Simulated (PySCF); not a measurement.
# C₃H₈B−: electronic excitations at several levels of theory, part 2 of 2

PySCF 2.14.0. Atoms count from 0. The steps go on from the part before.

## 10. Excited states and response: wB97X-D/def2-SVPD

What the job is given:

```
{"job": {"kind": "uv", "xc": "wB97X-D", "basis": "def2-SVPD", "ip": true}, "charge": -1, "multiplicity": 1}
B     -1.164211    -1.051698    -0.234801
C     -0.040576     0.092059    -0.019168
C     -0.269315     1.417258     0.050327
C      1.383417    -0.386469     0.114029
H     -1.124893    -1.852103     0.729080
H     -2.308448    -0.568478    -0.335718
H     -0.887952    -1.708088    -1.266329
H      0.537989     2.154385     0.199372
H     -1.285918     1.818222    -0.040578
H      2.117673     0.429326     0.259606
H      1.473461    -1.090608     0.960540
H      1.678624    -0.964904    -0.779657
```

Level: TDDFT wB97X-D/def2-SVPD, vertical, gas phase, core orbitals frozen in the response.

What it wrote:

```text
coarse grid: 9304 points
cycle   1  E = -143.7499665475  dE =  1.042e-01  |g| = 3.944e-01  |ddm| = 4.167e+00
cycle   2  E = -143.7868760314  dE = -3.691e-02  |g| = 2.983e-01  |ddm| = 1.459e+00
cycle   3  E = -143.8128011961  dE = -2.593e-02  |g| = 5.198e-02  |ddm| = 7.251e-01
cycle   4  E = -143.8134443093  dE = -6.431e-04  |g| = 2.497e-02  |ddm| = 1.464e-01
cycle   5  E = -143.8136087025  dE = -1.644e-04  |g| = 4.326e-03  |ddm| = 7.509e-02
cycle   6  E = -143.8136149973  dE = -6.295e-06  |g| = 1.602e-03  |ddm| = 1.949e-02
final grid: 87808 points
cycle   7  E = -143.8374979511  dE = -5.987e-05  |g| = 3.499e-03  |ddm| = 1.550e-01
cycle   8  E = -143.8374999340  dE = -1.983e-06  |g| = 2.613e-03  |ddm| = 1.955e-02
cycle   9  E = -143.8375018045  dE = -1.870e-06  |g| = 6.155e-04  |ddm| = 5.992e-03
cycle  10  E = -143.8375018980  dE = -9.352e-08  |g| = 2.149e-04  |ddm| = 1.917e-03
cycle  11  E = -143.8375019131  dE = -1.514e-08  |g| = 3.714e-05  |ddm| = 7.745e-04
cycle  12  E = -143.8375019137  dE = -6.120e-10  |g| = 1.303e-05  |ddm| = 2.064e-04
converged SCF energy = -143.8375019137

Static polarisability (au): isotropic 72.532, principal 58.928 73.255 85.412

Singlet excitations
state   eV       nm        f      main configurations
  1   5.4376    228.0   0.00035   H->L 0.90
  2   6.1984    200.0   0.08199   H->L+1 0.62, H-3->L 0.17, H->L+2 0.15
  3   6.2847    197.3   0.07410   H-1->L 0.80, H-1->L+1 0.17
  4   6.4440    192.4   0.41732   H->L+3 0.93
  5   6.5652    188.9   0.00006   H-2->L+3 0.82, H->L+2 0.09
  6   6.5928    188.1   0.01051   H->L+2 0.64, H->L+1 0.18, H-2->L+3 0.11
  7   6.7247    184.4   0.06084   H-2->L 0.95
  8   6.8876    180.0   0.00340   H-1->L+3 0.94
  9   7.2530    170.9   0.01924   H-3->L 0.51, H->L+4 0.25, H->L+1 0.09
 10   7.4217    167.1   0.00026   H->L+4 0.56, H-3->L 0.23

Triplet excitations (Tamm-Dancoff, eV): 4.3542 5.4300 6.0166 6.1437
Vertical ionisation energy (delta-SCF) = 3.6303 eV
```

It took 49 s on 1 thread, shared host.

Key values: HOMO -3.44 eV, LUMO 5.80 eV; lowest singlet 5.44 eV.

## 11. Excited states and response: LC-wPBE/def2-SVPD

Settings changed since step 10:

```diff
@@ -1,2 +1,2 @@
-{"job": {"kind": "uv", "xc": "wB97X-D", "basis": "def2-SVPD", "ip": true}, "charge": -1, "multiplicity": 1}
+{"job": {"kind": "uv", "xc": "LC-wPBE", "basis": "def2-SVPD", "ip": true}, "charge": -1, "multiplicity": 1}
 B     -1.164211    -1.051698    -0.234801
```

Level: TDDFT LC-wPBE/def2-SVPD, vertical, gas phase, core orbitals frozen in the response.

What it wrote:

```text
coarse grid: 9304 points
cycle   1  E = -143.7066262470  dE =  1.617e-01  |g| = 3.589e-01  |ddm| = 4.136e+00
cycle   2  E = -143.7463262728  dE = -3.970e-02  |g| = 2.171e-01  |ddm| = 1.185e+00
cycle   3  E = -143.7597196058  dE = -1.339e-02  |g| = 4.796e-02  |ddm| = 4.848e-01
cycle   4  E = -143.7603262494  dE = -6.066e-04  |g| = 2.368e-02  |ddm| = 1.225e-01
cycle   5  E = -143.7604705459  dE = -1.443e-04  |g| = 3.059e-03  |ddm| = 5.498e-02
cycle   6  E = -143.7604743804  dE = -3.835e-06  |g| = 1.439e-03  |ddm| = 1.349e-02
final grid: 87808 points
cycle   7  E = -143.7879888038  dE = -1.921e-05  |g| = 3.060e-03  |ddm| = 6.676e-02
cycle   8  E = -143.7879905335  dE = -1.730e-06  |g| = 2.024e-03  |ddm| = 1.207e-02
cycle   9  E = -143.7879916570  dE = -1.123e-06  |g| = 1.627e-04  |ddm| = 3.295e-03
cycle  10  E = -143.7879916696  dE = -1.265e-08  |g| = 7.539e-05  |ddm| = 1.214e-03
cycle  11  E = -143.7879916717  dE = -2.089e-09  |g| = 2.739e-05  |ddm| = 2.686e-04
cycle  12  E = -143.7879916720  dE = -2.561e-10  |g| = 8.624e-06  |ddm| = 9.073e-05
converged SCF energy = -143.7879916720

Static polarisability (au): isotropic 69.017, principal 56.131 69.468 81.453

Singlet excitations
state   eV       nm        f      main configurations
  1   5.9576    208.1   0.00032   H->L 0.85
  2   6.6646    186.0   0.08481   H->L+1 0.52, H-3->L 0.17, H->L+2 0.15
  3   6.7456    183.8   0.36329   H->L+3 0.86
  4   6.7572    183.5   0.00272   H-2->L+3 0.81
  5   6.8095    182.1   0.16404   H-1->L 0.71, H-1->L+1 0.20
  6   7.1724    172.9   0.00740   H->L+2 0.68, H->L+1 0.21
  7   7.3024    169.8   0.07194   H-2->L 0.93
  8   7.4897    165.5   0.00412   H-1->L+3 0.89
  9   7.7981    159.0   0.01365   H->L+4 0.56, H-3->L 0.16, H-3->L+1 0.08
 10   8.0531    154.0   0.00839   H-3->L 0.47, H->L+4 0.17, H->L+1 0.10

Triplet excitations (Tamm-Dancoff, eV): 4.1411 5.8058 6.0656 6.4492
Vertical ionisation energy (delta-SCF) = 3.7941 eV
```

Wall time 68 s (1 thread, shared host).

This run: HOMO -4.23 eV, LUMO 5.83 eV; lowest singlet 5.96 eV.

## 12. Excited states and response: PBE0/6-31G*

Settings changed since step 11:

```diff
@@ -1,2 +1,2 @@
-{"job": {"kind": "uv", "xc": "LC-wPBE", "basis": "def2-SVPD", "ip": true}, "charge": -1, "multiplicity": 1}
+{"job": {"kind": "uv", "xc": "PBE0", "basis": "6-31G*"}, "charge": -1, "multiplicity": 1}
 B     -1.164211    -1.051698    -0.234801
```

Method: TDDFT PBE0/6-31G*, vertical, gas phase, core orbitals frozen in the response.

What it wrote:

```text
coarse grid: 9304 points
cycle   1  E = -143.7032633952  dE =  5.667e-02  |g| = 5.414e-01  |ddm| = 2.812e+00
cycle   2  E = -143.6968087562  dE =  6.455e-03  |g| = 5.847e-01  |ddm| = 1.988e+00
cycle   3  E = -143.8024600079  dE = -1.057e-01  |g| = 1.160e-01  |ddm| = 1.161e+00
cycle   4  E = -143.8057248236  dE = -3.265e-03  |g| = 3.025e-02  |ddm| = 1.197e-01
cycle   5  E = -143.8059426326  dE = -2.178e-04  |g| = 9.829e-03  |ddm| = 3.837e-02
cycle   6  E = -143.8059720533  dE = -2.942e-05  |g| = 1.161e-03  |ddm| = 1.234e-02
cycle   7  E = -143.8059724207  dE = -3.674e-07  |g| = 1.748e-04  |ddm| = 1.515e-03
final grid: 87808 points
cycle   8  E = -143.7749703190  dE = -2.179e-05  |g| = 6.480e-03  |ddm| = 1.918e-02
cycle   9  E = -143.7749672822  dE =  3.037e-06  |g| = 7.365e-03  |ddm| = 1.848e-02
cycle  10  E = -143.7749828085  dE = -1.553e-05  |g| = 9.861e-04  |ddm| = 1.009e-02
cycle  11  E = -143.7749830531  dE = -2.447e-07  |g| = 1.785e-04  |ddm| = 9.570e-04
cycle  12  E = -143.7749830611  dE = -7.995e-09  |g| = 5.334e-05  |ddm| = 2.203e-04
cycle  13  E = -143.7749830620  dE = -8.535e-10  |g| = 8.302e-06  |ddm| = 7.239e-05
converged SCF energy = -143.7749830620

Static polarisability (au): isotropic 52.380, principal 36.269 54.302 66.569

Singlet excitations
state   eV       nm        f      main configurations
  1   6.7181    184.6   0.00054   H-2->L 0.73, H-1->L 0.26
  2   6.7960    182.4   0.26708   H->L 0.87, H-3->L 0.11
  3   6.8132    182.0   0.00966   H-1->L 0.73, H-2->L 0.25
  4   7.5110    165.1   0.00601   H->L+1 0.97
  5   8.1180    152.7   0.14716   H-3->L 0.83, H->L 0.09
  6   8.3487    148.5   0.01008   H->L+2 0.93
  7   8.5509    145.0   0.06243   H-1->L+1 0.97
  8   8.7354    141.9   0.03186   H-2->L+1 0.96
  9   9.0142    137.5   0.00047   H->L+3 0.41, H-3->L+1 0.28, H-4->L 0.14
 10   9.0949    136.3   0.00131   H-4->L 0.46, H-3->L+1 0.26, H->L+5 0.18

Triplet excitations (Tamm-Dancoff, eV): 4.2913 6.0579 6.6423 6.8512
```

It took 5 s on 1 thread, shared host.

Key values: HOMO -1.05 eV, LUMO 6.31 eV; lowest singlet 6.72 eV.

## 13. Ultraviolet spectrum: PBE0/def2-SVP

Settings changed since step 12:

```diff
@@ -1,2 +1,2 @@
-{"job": {"kind": "uv", "xc": "PBE0", "basis": "6-31G*"}, "charge": -1, "multiplicity": 1}
+{"job": {"kind": "uv", "xc": "PBE0", "basis": "def2-SVP"}, "charge": -1, "multiplicity": 1}
 B     -1.164211    -1.051698    -0.234801
```

Method: TDDFT PBE0/def2-SVP, vertical, gas phase, core orbitals frozen in the response.

What it wrote:

```text
coarse grid: 9304 points
cycle   1  E = -143.5623479134  dE =  2.471e-02  |g| = 5.028e-01  |ddm| = 3.201e+00
cycle   2  E = -143.5498484635  dE =  1.250e-02  |g| = 5.735e-01  |ddm| = 1.981e+00
cycle   3  E = -143.6551370580  dE = -1.053e-01  |g| = 1.105e-01  |ddm| = 1.130e+00
cycle   4  E = -143.6581109179  dE = -2.974e-03  |g| = 3.012e-02  |ddm| = 1.207e-01
cycle   5  E = -143.6583265768  dE = -2.157e-04  |g| = 9.669e-03  |ddm| = 3.936e-02
cycle   6  E = -143.6583557669  dE = -2.919e-05  |g| = 1.197e-03  |ddm| = 1.250e-02
cycle   7  E = -143.6583561583  dE = -3.914e-07  |g| = 1.849e-04  |ddm| = 1.556e-03
final grid: 87808 points
cycle   8  E = -143.6824380256  dE = -2.192e-05  |g| = 5.969e-03  |ddm| = 2.593e-02
cycle   9  E = -143.6824344298  dE =  3.596e-06  |g| = 6.979e-03  |ddm| = 1.701e-02
cycle  10  E = -143.6824486179  dE = -1.419e-05  |g| = 9.271e-04  |ddm| = 9.502e-03
cycle  11  E = -143.6824488373  dE = -2.194e-07  |g| = 1.631e-04  |ddm| = 9.534e-04
cycle  12  E = -143.6824488439  dE = -6.653e-09  |g| = 4.619e-05  |ddm| = 2.059e-04
cycle  13  E = -143.6824488446  dE = -6.583e-10  |g| = 7.402e-06  |ddm| = 6.375e-05
converged SCF energy = -143.6824488446

Static polarisability (au): isotropic 57.539, principal 41.697 59.259 71.661

Singlet excitations
state   eV       nm        f      main configurations
  1   6.5682    188.8   0.00339   H->L+1 0.64, H-1->L 0.22, H-2->L 0.13
  2   6.5748    188.6   0.00160   H-1->L 0.38, H->L+1 0.34, H-2->L 0.26
  3   6.5817    188.4   0.26588   H->L 0.88, H-3->L 0.09
  4   6.6454    186.6   0.00875   H-2->L 0.59, H-1->L 0.39
  5   7.4338    166.8   0.01268   H->L+2 0.94
  6   7.5396    164.4   0.02012   H-1->L+1 0.97
  7   7.7433    160.1   0.07353   H-2->L+1 0.84, H-3->L 0.12
  8   7.9614    155.7   0.14785   H-3->L 0.72, H-2->L+1 0.15
  9   8.0233    154.5   0.00004   H->L+3 0.92
 10   8.1183    152.7   0.00004   H-3->L+1 0.95

Triplet excitations (Tamm-Dancoff, eV): 4.2420 5.9518 6.4273 6.4760
```

Wall time 6.6 s (1 thread, shared host).

This run: HOMO -1.32 eV, LUMO 5.88 eV; lowest singlet 6.57 eV.

## 14. TDDFT and polarisability: PBE0/def2-TZVP

Settings changed since step 13:

```diff
@@ -1,2 +1,2 @@
-{"job": {"kind": "uv", "xc": "PBE0", "basis": "def2-SVP"}, "charge": -1, "multiplicity": 1}
+{"job": {"kind": "uv", "xc": "PBE0", "basis": "def2-TZVP"}, "charge": -1, "multiplicity": 1}
 B     -1.164211    -1.051698    -0.234801
```

Method: TDDFT PBE0/def2-TZVP, vertical, gas phase, core orbitals frozen in the response.

What it wrote:

```text
coarse grid: 9304 points
cycle   1  E = -143.7383599939  dE =  4.860e-02  |g| = 5.509e-01  |ddm| = 2.300e+00
cycle   2  E = -143.6906484406  dE =  4.771e-02  |g| = 6.984e-01  |ddm| = 2.695e+00
cycle   3  E = -143.8449510864  dE = -1.543e-01  |g| = 1.235e-01  |ddm| = 2.046e+00
cycle   4  E = -143.8484006497  dE = -3.450e-03  |g| = 3.844e-02  |ddm| = 9.733e-02
cycle   5  E = -143.8487266386  dE = -3.260e-04  |g| = 1.275e-02  |ddm| = 4.038e-02
cycle   6  E = -143.8487736946  dE = -4.706e-05  |g| = 1.500e-03  |ddm| = 1.190e-02
cycle   7  E = -143.8487742662  dE = -5.715e-07  |g| = 2.780e-04  |ddm| = 1.939e-03
final grid: 87808 points
cycle   8  E = -143.8408415535  dE = -4.976e-05  |g| = 6.431e-03  |ddm| = 6.417e-02
cycle   9  E = -143.8408364703  dE =  5.083e-06  |g| = 7.574e-03  |ddm| = 1.760e-02
cycle  10  E = -143.8408524990  dE = -1.603e-05  |g| = 1.063e-03  |ddm| = 9.572e-03
cycle  11  E = -143.8408527533  dE = -2.543e-07  |g| = 3.606e-04  |ddm| = 9.625e-04
cycle  12  E = -143.8408527845  dE = -3.117e-08  |g| = 7.962e-05  |ddm| = 3.018e-04
cycle  13  E = -143.8408527862  dE = -1.738e-09  |g| = 1.722e-05  |ddm| = 8.126e-05
cycle  14  E = -143.8408527863  dE = -8.006e-11  |g| = 2.975e-06  |ddm| = 1.750e-05
converged SCF energy = -143.8408527863

Static polarisability (au): isotropic 67.646, principal 52.042 68.958 81.938

Singlet excitations
state   eV       nm        f      main configurations
  1   5.8575    211.7   0.00242   H->L+1 0.98
  2   6.1957    200.1   0.27155   H->L 0.92
  3   6.3860    194.2   0.00029   H-2->L 0.63, H-1->L 0.36
  4   6.4403    192.5   0.00582   H-1->L 0.63, H-2->L 0.35
  5   6.8022    182.3   0.05306   H-1->L+1 0.97
  6   6.8063    182.2   0.00841   H->L+2 0.94
  7   7.0097    176.9   0.04893   H-2->L+1 0.97
  8   7.1819    172.6   0.00083   H->L+3 0.96
  9   7.3625    168.4   0.01503   H-3->L+1 0.89
 10   7.5478    164.3   0.10857   H-3->L 0.88

Triplet excitations (Tamm-Dancoff, eV): 4.1774 5.7359 5.7913 6.3163
```

Run time: 16 s. Hardware: 1 thread, shared host.

Key values: HOMO -1.56 eV, LUMO 5.38 eV; lowest singlet 5.86 eV.

## 15. Run by run: electronic excitations

Excitations and ground-state properties, with basis size and wall time:

| run | lowest singlet (eV) | brightest (eV) | f | gap (eV) | α (Å³) | functions | time |
| --- | --- | --- | --- | --- | --- | --- | --- |
| HF/def2-SVPD | 5.82 | 6.96 | 0.477 | 10.04 | 9.89 | 144 | 4.5 s |
| LDA/def2-SVPD | 4.42 | 5.47 | 0.177 | 4.42 | 11.61 | 144 | 37 s |
| PBE/def2-SVPD | 4.35 | 5.55 | 0.176 | 4.34 | 11.32 | 144 | 53 s |
| B3LYP/def2-SVPD | 4.76 | 6.06 | 0.270 | 5.57 | 10.86 | 144 | 54 s |
| PBE0/def2-SVPD | 4.98 | 6.19 | 0.262 | 6.00 | 10.74 | 144 | 72 s |
| BHandHLYP/def2-SVPD | 5.30 | 6.61 | 0.439 | 7.39 | 10.33 | 144 | 42 s |
| CAM-B3LYP/def2-SVPD | 5.24 | 6.45 | 0.396 | 7.86 | 10.57 | 144 | 52 s |
| wB97X-D/def2-SVPD | 5.44 | 6.44 | 0.417 | 9.24 | 10.75 | 144 | 49 s |
| LC-wPBE/def2-SVPD | 5.96 | 6.75 | 0.363 | 10.06 | 10.23 | 144 | 68 s |
| PBE0/6-31G* | 6.72 | 6.80 | 0.267 | 7.35 | 7.76 | 72 | 5 s |
| PBE0/def2-SVP | 6.57 | 6.58 | 0.266 | 7.20 | 8.53 | 96 | 6.6 s |
| PBE0/def2-TZVP | 5.86 | 6.20 | 0.272 | 6.95 | 10.02 | 172 | 16 s |

## 16. Summary of results

This closing draws on all 2 parts.

| quantity | value |
| --- | --- |
| point group | Cs |
| rotational constants (main isotopes) | 9.02, 7.75, 4.43 GHz |
| lowest singlet (HF/def2-SVPD) | 5.82 eV (213 nm), f = 0.005 |
| brightest single state of those computed | state 3, 6.96 eV, f = 0.477 |
| lowest triplet | 3.82 eV |
| vertical ionisation energy (ΔSCF) | 2.63 eV |
| range of the lowest singlet | 4.35 to 6.72 eV |

What this shows: Single values in the summary come from the first run of each kind that ended normally (HF/def2-SVPD), which need not be the best level. The optimisation took 3 steps and gained 0.050 eV; among the close pairs (by a distance rule), B0–H4 changed most, from 1.228 to 1.253 Å. No frequency check was run at this level, so the end point may be a saddle. The lowest singlet, at 5.82 eV, is HOMO→LUMO 0.73, HOMO→LUMO+2 0.12 and is weak; of the 10 states computed, the strongest absorption comes from state 3 at 6.96 eV. The lowest triplet lies 2.00 eV below the lowest singlet (triplets in Tamm-Dancoff, singlets in full TDDFT). In the gas-phase run even the lowest singlet lies above the computed detachment energy of this anion, so its states are not to be taken as bound. At HF/def2-SVPD, all states lie near or above the ionisation energy, where they hang on the basis. ΔSCF puts the ionisation energy at 2.63 eV, 1.45 eV below −ε(HOMO). The lowest singlet runs from 4.35 eV (PBE/def2-SVPD) to 6.72 eV (PBE0/6-31G*), while the orbital gap spans 4.34 to 10.06 eV. The lowest state need not be the same one in every run.
